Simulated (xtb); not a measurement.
# CH7AlO4Si2 ((OMe)1Al(OSiH2)2O) at GFN-FF

Aim: a structure relaxation of CH7AlO4Si2 ((OMe)1Al(OSiH2)2O). 

Program for the calculation: xtb 6.7.1.

5 further runs of the same task are left out: 5 set aside as unsound or not needed.

## (1) Starting point

The species is CH7AlO4Si2 (15 atoms), meant as a singlet with charge 0. All atoms were displaced at random from a relaxed shape. The run starts from this shape.

Bond lengths: Al1–O2 1.670 Å, O2–C3 1.446 Å, Al1–O4 1.690 Å, O4–Si5 1.646 Å, Si5–O6 1.651 Å, O6–Si7 1.621 Å, Al1–O8 1.651 Å, Si7–O8 1.578 Å, C3–H9 1.147 Å, C3–H10 1.036 Å, C3–H11 1.055 Å, Si5–H12 1.574 Å, Si5–H13 1.412 Å, Si7–H14 1.455 Å, Si7–H15 1.537 Å. Some angles: Al1–O2–C3 172.5°, O2–Al1–O4 121.3°, O2–Al1–O8 122.1°, O4–Al1–O8 115.1°, Al1–O4–Si5 121.3°, O4–Si5–O6 113.2°, Si5–O6–Si7 130.7°, O6–Si7–O8 109.8°, Al1–O8–Si7 129.0°, O2–C3–H9 105.7°.

## (2) A geometry optimisation at GFN-FF

File struc.tmol:

```
$coord
      0.240864491845      0.625026915720      0.478516449278  al
      0.302053823760      3.436126806930      1.911382386014  o
      0.624082052658      5.950520799312      2.933535246824  c
      1.036647060186      0.316000002560     -2.599015928243  o
      0.637877053367     -2.375007793430     -4.109020485386  si
     -0.547075713079     -4.630301436864     -2.308602817410  o
     -1.721219246093     -4.519941431186      0.519240047263  si
     -1.208631034788     -1.841046779655      1.723297944830  o
      2.453204660467      5.882207199906      4.094828642190  h
     -0.765490258563      6.323401558223      4.260482034275  h
      0.827964604244      7.509620441173      1.709181690679  h
      3.374276070871     -3.359762974233     -4.731118325613  h
     -0.897430936585     -1.833714642292     -6.223945272284  h
     -0.054235139777     -6.258111520617      1.845166382607  h
     -4.544035439275     -5.187506081971      0.366871429835  h
$end
```

The run is started by

```bash
$ xtb struc.tmol --gff --opt extreme --parallel 1 > run.log 2> xtb.err
```

The log of the run:

```text
* xtb version 6.7.1
[...]
   *** GEOMETRY OPTIMIZATION CONVERGED AFTER 39 ITERATIONS ***
[...]
         ::                     SUMMARY                     ::
         :::::::::::::::::::::::::::::::::::::::::::::::::::::
         :: total energy              -1.832220763725 Eh    ::
         :: gradient norm              0.000046924530 Eh/a0 ::
         ::.................................................::
         :: bond energy               -1.713057542370 Eh    ::
         :: angle energy               0.030977598024 Eh    ::
         :: torsion energy             0.000729471406 Eh    ::
         :: repulsion energy           0.090719773298 Eh    ::
         :: electrostat energy        -0.234686985672 Eh    ::
         :: dispersion energy         -0.007839238199 Eh    ::
         :: HB energy                  0.000000000000 Eh    ::
         :: XB energy                  0.000000000000 Eh    ::
         :: bonded atm energy          0.000936159787 Eh    ::
         :: external energy            0.000000000000 Eh    ::
         :: add. restraining           0.000000000000 Eh    ::
         :: total charge              -0.000000000000 e     ::
[...]
molecular dipole:
                 x           y           z       tot (Debye)
 q only:        0.010       0.112       0.054       0.318
           -------------------------------------------------
          |                Geometry Summary                 |
[...]
          | TOTAL ENERGY               -1.832220763725 Eh   |
          | GRADIENT NORM               0.000046924530 Eh/α |
           -------------------------------------------------
########################################################################
[WARNING] Runtime exception occurred
-1- gfnff_setup: Could not read topology file.
########################################################################
[...]
```

Standard error:

```text
normal termination of xtb
```

Wall time 0.086 s (1 thread of Intel Xeon at 2.50GHz (Skylake/Cascade Lake), shared host).

Step by step:

```csv
step,energy from the first frame kept (eV)
0,0.0000
2,-0.6622
4,-0.7371
6,-0.7464
8,-0.7511
10,-0.7533
12,-0.7540
14,-0.7544
16,-0.7547
18,-0.7548
20,-0.7549
22,-0.7550
24,-0.7550
26,-0.7550
28,-0.7551
30,-0.7551
32,-0.7551
34,-0.7551
36,-0.7551
38,-0.7551
```

After the run. Bond lengths: Al1–O2 1.744 Å, O2–C3 1.377 Å, Al1–O4 1.744 Å, O4–Si5 1.663 Å, Si5–O6 1.667 Å, O6–Si7 1.667 Å, Al1–O8 1.744 Å, Si7–O8 1.663 Å, C3–H9 1.091 Å, C3–H10 1.091 Å, C3–H11 1.091 Å, Si5–H12 1.467 Å, Si5–H13 1.467 Å, Si7–H14 1.467 Å, Si7–H15 1.467 Å. Some angles: Al1–O2–C3 179.8°, O2–Al1–O4 124.4°, O2–Al1–O8 124.6°, O4–Al1–O8 111.0°, Al1–O4–Si5 126.6°, O4–Si5–O6 113.9°, Si5–O6–Si7 127.9°, O6–Si7–O8 113.9°, Al1–O8–Si7 126.6°, O2–C3–H9 109.1°.

## (3) Summary of results

At GFN-FF:

| quantity | value |
| --- | --- |
| steric energy (arbitrary zero) | -1.83222 Eh |
| dipole moment (from atomic charges) | 0.32 D |
| dispersion energy | -20.58 kJ/mol |

What this shows: At the final geometry: Bond lengths: Al1–O2 1.744 Å, O2–C3 1.377 Å, Al1–O4 1.744 Å, O4–Si5 1.663 Å, Si5–O6 1.667 Å, O6–Si7 1.667 Å, Al1–O8 1.744 Å, Si7–O8 1.663 Å, C3–H9 1.091 Å, C3–H10 1.091 Å, C3–H11 1.091 Å, Si5–H12 1.467 Å, Si5–H13 1.467 Å, Si7–H14 1.467 Å, Si7–H15 1.467 Å. Some angles: Al1–O2–C3 179.8°, O2–Al1–O4 124.4°, O2–Al1–O8 124.6°, O4–Al1–O8 111.0°, Al1–O4–Si5 126.6°, O4–Si5–O6 113.9°, Si5–O6–Si7 127.9°, O6–Si7–O8 113.9°, Al1–O8–Si7 126.6°, O2–C3–H9 109.1°. The optimisation took 39 steps and changed the energy by -0.755 eV.
